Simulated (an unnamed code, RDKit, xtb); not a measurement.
# C2H9NOSi3: ranking a sample of isomers, part 2 of 2

A sample of isomers of C2H9NOSi3 is drawn. Aim: find which of them has the lowest free energy at 298.15 K, then its properties. The sample is small against all isomers, and the most stable one of this formula need not be in it.

xtb, the unnamed code and PySCF; isolated molecules. Earlier steps stand in the parts before.

## 9. Energies at the top level

Single points at CCSD(T)/def2-SVP + MP2/def2-TZVPP - MP2/def2-SVP on the refined geometries decide the order.

c899a, CCSD(T)/def2-SVP:

Contents of input.yaml:

```yaml
crystal:
  periodic: [false, false, false]
  atoms:
    - {symbol: C, position_ang: [-0.492149, 0.101283, -2.682721]}
    - {symbol: C, position_ang: [0.840497, -1.537049, -0.007915]}
    - {symbol: "N", position_ang: [1.864423, -2.094078, 0.022599]}
    - {symbol: O, position_ang: [-0.691304, 0.484133, -1.331639]}
    - {symbol: Si, position_ang: [-0.766646, -0.579560, -0.056333]}
    - {symbol: Si, position_ang: [-0.877812, 0.780024, 1.843100]}
    - {symbol: Si, position_ang: [0.320211, 2.703939, 1.231548]}
    - {symbol: H, position_ang: [-0.515400, 1.009242, -3.302514]}
    - {symbol: H, position_ang: [-1.287375, -0.582640, -3.030651]}
    - {symbol: H, position_ang: [0.485287, -0.394770, -2.819151]}
    - {symbol: H, position_ang: [-1.827958, -1.611821, -0.254987]}
    - {symbol: H, position_ang: [-2.304425, 1.098349, 2.161918]}
    - {symbol: H, position_ang: [-0.261337, 0.066102, 3.002817]}
    - {symbol: H, position_ang: [-0.436727, 3.430167, 0.170500]}
    - {symbol: H, position_ang: [1.657664, 2.297644, 0.706562]}
    - {symbol: H, position_ang: [0.509100, 3.606739, 2.407817]}
basis:
  gaussian: {orbitals: def2-SVP}
correlation: {method: ccsd_t, frozen_orbitals: {O: 1, C: 1, Si: 5, "N": 1, H: 0}}
```

Command:

```console
$ dft run input.yaml --threads 2 --pin off --max-ram 5220MiB --events-out events.jsonl --progress --plain --runs-dir runs
```

Output, shortened:

```text
Warning: RAYON_NUM_THREADS=2 ignored (pool sized by the plan → 2); use --threads N
Functional definition: HF
  name "HF"
[...]
1529 factors; integrals over basis functions are off by at most 1.3e-3 eV
[...]
mean field -29297.86660304 eV, -1076.6767388545 hartree, gradient 1.4e-6 eV, S^2 0.000000; 0 other end points of the search recorded, 0 dependent functions left out
19 core orbitals not correlated: weight in the atoms' cores, before any rotation towards them, 1.000 or more for the frozen orbitals, at most 0.000 for the correlated occupied ones
reference -29297.86660304 eV, -1076.6767388545 hartree; 20, 20 occupied and 116, 116 virtual orbitals, 1529 factors
second order -24.44124981 eV of doubles, -0.00000000 eV of singles
cycle   1  -25.47120765 eV  change    -1.0e0 eV  update   1.4e-1
[...]
cycle   9  -26.55644375 eV  change   -3.7e-5 eV  update   2.7e-5
perturbative correction -0.87380638 eV, -0.0321117922 hartree
Total energy: -29325.29685317 eV, -1077.6847819539 hartree
```

Wall time 44 s (2 threads of Intel Xeon Platinum 8259CL at 2.50GHz (Skylake/Cascade Lake), shared host); peak memory 1.3 GiB.

## 10. c899a at MP2/def2-TZVPP

Contents of input.yaml:

```yaml
crystal:
  periodic: [false, false, false]
  atoms:
    - symbol: C
      position_ang: [-0.492149, 0.101283, -2.682721]
    - symbol: C
      position_ang: [0.840497, -1.537049, -0.007915]
    - symbol: "N"
      position_ang: [1.864423, -2.094078, 0.022599]
    - symbol: O
      position_ang: [-0.691304, 0.484133, -1.331639]
    - symbol: Si
      position_ang: [-0.766646, -0.579560, -0.056333]
    - symbol: Si
      position_ang: [-0.877812, 0.780024, 1.843100]
    - symbol: Si
      position_ang: [0.320211, 2.703939, 1.231548]
    - symbol: H
      position_ang: [-0.515400, 1.009242, -3.302514]
    - symbol: H
      position_ang: [-1.287375, -0.582640, -3.030651]
    - symbol: H
      position_ang: [0.485287, -0.394770, -2.819151]
    - symbol: H
      position_ang: [-1.827958, -1.611821, -0.254987]
    - symbol: H
      position_ang: [-2.304425, 1.098349, 2.161918]
    - symbol: H
      position_ang: [-0.261337, 0.066102, 3.002817]
    - symbol: H
      position_ang: [-0.436727, 3.430167, 0.170500]
    - symbol: H
      position_ang: [1.657664, 2.297644, 0.706562]
    - symbol: H
      position_ang: [0.509100, 3.606739, 2.407817]
basis:
  gaussian: {orbitals: def2-TZVPP}
correlation: {method: mp2, frozen_orbitals: {O: 1, C: 1, Si: 5, "N": 1, H: 0}}
```

Command:

```console
$ dft run input.yaml --threads 2 --pin off --max-ram 5220MiB --events-out events.jsonl --progress --plain --runs-dir runs
```

Output:

```text
Warning: RAYON_NUM_THREADS=2 ignored (pool sized by the plan → 2); use --threads N
[... 2 set-up lines as earlier in the session ...]
  exchange = exact_x
  correlation = 0
2199 factors; integrals over basis functions are off by at most 1.1e-3 eV
mean field evaluation 1: about -29307.0230 eV, gradient 4.4e1 eV
mean field evaluation 2: about -29307.5149 eV, gradient 4.4e1 eV
mean field evaluation 4: about -29312.8947 eV, gradient 6.7e0 eV
mean field evaluation 8: about -29313.0711 eV, gradient 6.0e-1 eV
mean field evaluation 16: about -29313.0726 eV, gradient 6.0e-6 eV
mean field -29313.07262450 eV, -1077.2355498361 hartree, gradient 6.0e-6 eV, S^2 0.000000; 0 other end points of the search recorded, 0 dependent functions left out
19 core orbitals not correlated: weight in the atoms' cores, before any rotation towards them, 1.000 or more for the frozen orbitals, at most 0.000 for the correlated occupied ones
reference -29313.07262450 eV, -1077.2355498361 hartree; 20, 20 occupied and 337, 337 virtual orbitals, 2199 factors
second order -30.33061784 eV of doubles, -0.00000000 eV of singles
Total energy: -29343.40324234 eV, -1078.3501794829 hartree
```

Wall time 24 s (2 threads of Intel Xeon Platinum 8259CL at 2.50GHz (Skylake/Cascade Lake), shared host); peak memory 1.4 GiB.

## 11. c014a at CCSD(T)/def2-SVP

Contents of input.yaml:

```yaml
crystal:
  periodic: [false, false, false]
  atoms:
    - {symbol: C, position_ang: [-0.151285, -1.453792, 1.959199]}
    - {symbol: C, position_ang: [1.113555, 1.190115, -0.077847]}
    - {symbol: "N", position_ang: [2.087497, 0.909304, 0.498548]}
    - {symbol: O, position_ang: [-0.730075, -1.173728, 0.696407]}
    - {symbol: Si, position_ang: [-0.408026, -2.035361, -0.703077]}
    - {symbol: Si, position_ang: [-0.847628, -0.392926, -2.319967]}
    - {symbol: Si, position_ang: [-0.454401, 1.530456, -1.025909]}
    - {symbol: H, position_ang: [-0.593410, -0.769185, 2.698401]}
    - {symbol: H, position_ang: [-0.354108, -2.491552, 2.281523]}
    - {symbol: H, position_ang: [0.940240, -1.286467, 1.939412]}
    - {symbol: H, position_ang: [1.027965, -2.458835, -0.755410]}
    - {symbol: H, position_ang: [-1.260416, -3.261176, -0.803625]}
    - {symbol: H, position_ang: [-2.257801, -0.380983, -2.818514]}
    - {symbol: H, position_ang: [0.088475, -0.436690, -3.484869]}
    - {symbol: H, position_ang: [-0.209330, 2.772807, -1.815275]}
    - {symbol: H, position_ang: [-1.534016, 1.773943, -0.030497]}
basis:
  gaussian: {orbitals: def2-SVP}
correlation: {method: ccsd_t, frozen_orbitals: {O: 1, C: 1, Si: 5, "N": 1, H: 0}}
```

Command:

```console
$ dft run input.yaml --threads 2 --pin off --max-ram 5220MiB --events-out events.jsonl --progress --plain --runs-dir runs
```

Output, shortened:

```text
Warning: RAYON_NUM_THREADS=2 ignored (pool sized by the plan → 2); use --threads N
[... 2 set-up lines as earlier in the session ...]
[...]
1529 factors; integrals over basis functions are off by at most 1.2e-3 eV
[...]
mean field -29297.76762555 eV, -1076.6731014988 hartree, gradient 1.6e-6 eV, S^2 0.000000; 0 other end points of the search recorded, 0 dependent functions left out
19 core orbitals not correlated: weight in the atoms' cores, before any rotation towards them, 1.000 or more for the frozen orbitals, at most 0.000 for the correlated occupied ones
reference -29297.76762555 eV, -1076.6731014988 hartree; 20, 20 occupied and 116, 116 virtual orbitals, 1529 factors
second order -24.49634966 eV of doubles, -0.00000000 eV of singles
cycle   1  -25.51482296 eV  change    -1.0e0 eV  update   1.4e-1
[...]
cycle   9  -26.59944693 eV  change   -2.9e-5 eV  update   2.5e-5
perturbative correction -0.88139986 eV, -0.0323908476 hartree
Total energy: -29325.24847234 eV, -1077.6830039913 hartree
```

It took 46 s on 2 threads of Intel Xeon Platinum 8259CL at 2.50GHz (Skylake/Cascade Lake), shared host; peak memory 1.3 GiB.

## 12. Free energies and the winner

Energies in kcal/mol from c899a; G adds the thermal terms to the CCSD(T)/def2-SVP + MP2/def2-TZVPP - MP2/def2-SVP energy. The columns left of the relaxed level are at the tight-binding geometries.

```csv
label,SMILES,spin,GFN2-xTB,HF/STO-3G,r2SCAN-D4/def2-SVP,"r2SCAN-D4/def2-SVP, relaxed",HF/def2-SVP,MP2/def2-SVP,CCSD(T)/def2-SVP + MP2/def2-TZVPP - MP2/def2-SVP,G,share at equilibrium,T1
c899a,CO[Si@@H](C#N)[SiH2][SiH3],singlet,0.0,0.0,0.0,0.0,0.0,0.0,0.0,0.0,85.0 %,0.013
c660a,CO[Si]([SiH3])([SiH3])C#N,singlet,0.2,0.4,1.5,2.1,2.9,2.7,1.8,1.2,11.7 %,0.013
c014a,CO[SiH2][SiH2][SiH2]C#N,singlet,-1.9,1.5,2.9,1.1,2.3,1.0,1.6,2.2,1.9 %,0.013
c836a,CO[SiH2][Si@@H]([SiH3])C#N,singlet,-3.1,1.4,3.1,2.5,1.9,2.4,2.4,2.5,1.3 %,0.013
c440a,CO[Si@@H]([SiH3])[SiH2]C#N,singlet,-1.3,3.0,5.0,4.9,4.7,5.6,4.2,4.3,0.1 %,0.013
```

Lowest found: c899a, `CO[Si@@H](C#N)[SiH2][SiH3]`, a singlet. Bond lengths: C2–N3 1.166 Å, C1–O4 1.418 Å, C2–Si5 1.871 Å, O4–Si5 1.662 Å, Si5–Si6 2.339 Å, Si6–Si7 2.347 Å, C1–H8 1.100 Å, C1–H9 1.105 Å, C1–H10 1.105 Å, Si5–H11 1.494 Å, Si6–H12 1.496 Å, Si6–H13 1.495 Å, Si7–H14 1.492 Å, Si7–H15 1.493 Å, Si7–H16 1.495 Å. Some angles: N3–C2–Si5 177.8°, C1–O4–Si5 124.4°, C2–Si5–O4 108.0°, C2–Si5–Si6 108.5°, O4–Si5–Si6 104.7°, Si5–Si6–Si7 103.9°, O4–C1–H8 108.1°, O4–C1–H9 111.5°, O4–C1–H10 111.3°, C2–Si5–H11 105.1°.

```xyz
16

C    -0.4921    0.1013   -2.6827
C     0.8405   -1.5370   -0.0079
N     1.8644   -2.0941    0.0226
O    -0.6913    0.4841   -1.3316
Si   -0.7666   -0.5796   -0.0563
Si   -0.8778    0.7800    1.8431
Si    0.3202    2.7039    1.2315
H    -0.5154    1.0092   -3.3025
H    -1.2874   -0.5826   -3.0307
H     0.4853   -0.3948   -2.8192
H    -1.8280   -1.6118   -0.2550
H    -2.3044    1.0983    2.1619
H    -0.2613    0.0661    3.0028
H    -0.4367    3.4302    0.1705
H     1.6577    2.2976    0.7066
H     0.5091    3.6067    2.4078
```

## 13. What came out

The summary covers parts 1 to 2.

| quantity | value |
| --- | --- |
| lowest structure found | CO[Si@@H](C#N)[SiH2][SiH3], singlet |
| next finalist | CO[Si]([SiH3])([SiH3])C#N, singlet, 1.2 kcal/mol higher in G |
| share at equilibrium, among the finalists | 85.0 % |
| funnel | 17 starts, 17 minima at GFN2-xTB from these starts (19 with those found later), 12 screening runs, 5 relaxed, 5 ranked |

In words: The search ends on `CO[Si@@H](C#N)[SiH2][SiH3]`. Its margin of 1.2 kcal/mol is inside the likely error of CCSD(T)/def2-SVP + MP2/def2-TZVPP - MP2/def2-SVP with harmonic terms (about 1.5 kcal/mol), so the order of the first two is not settled. With 7 minima in the window unscreened, the next finalist need not be the second lowest, and margin and share hold for the finalists alone. HF/STO-3G, r2SCAN-D4/def2-SVP, r2SCAN-D4/def2-SVP, relaxed, HF/def2-SVP and MP2/def2-SVP already put its bonding pattern lowest among the structures in one piece; GFN2-xTB favours the singlet CO[SiH2][Si@@H]([SiH3])C#N. 7 minima inside the window were never screened. The search is not exhaustive (a finite list of starts, one conformer a finalist), so a lower isomer can't be ruled out. Only 5 drawn patterns were tried, so whole families of isomers are missing, and the result ranks only the part of this sample that was screened. The lowest isomer need not be the one that is made and kept in a bottle, which depends on barriers.
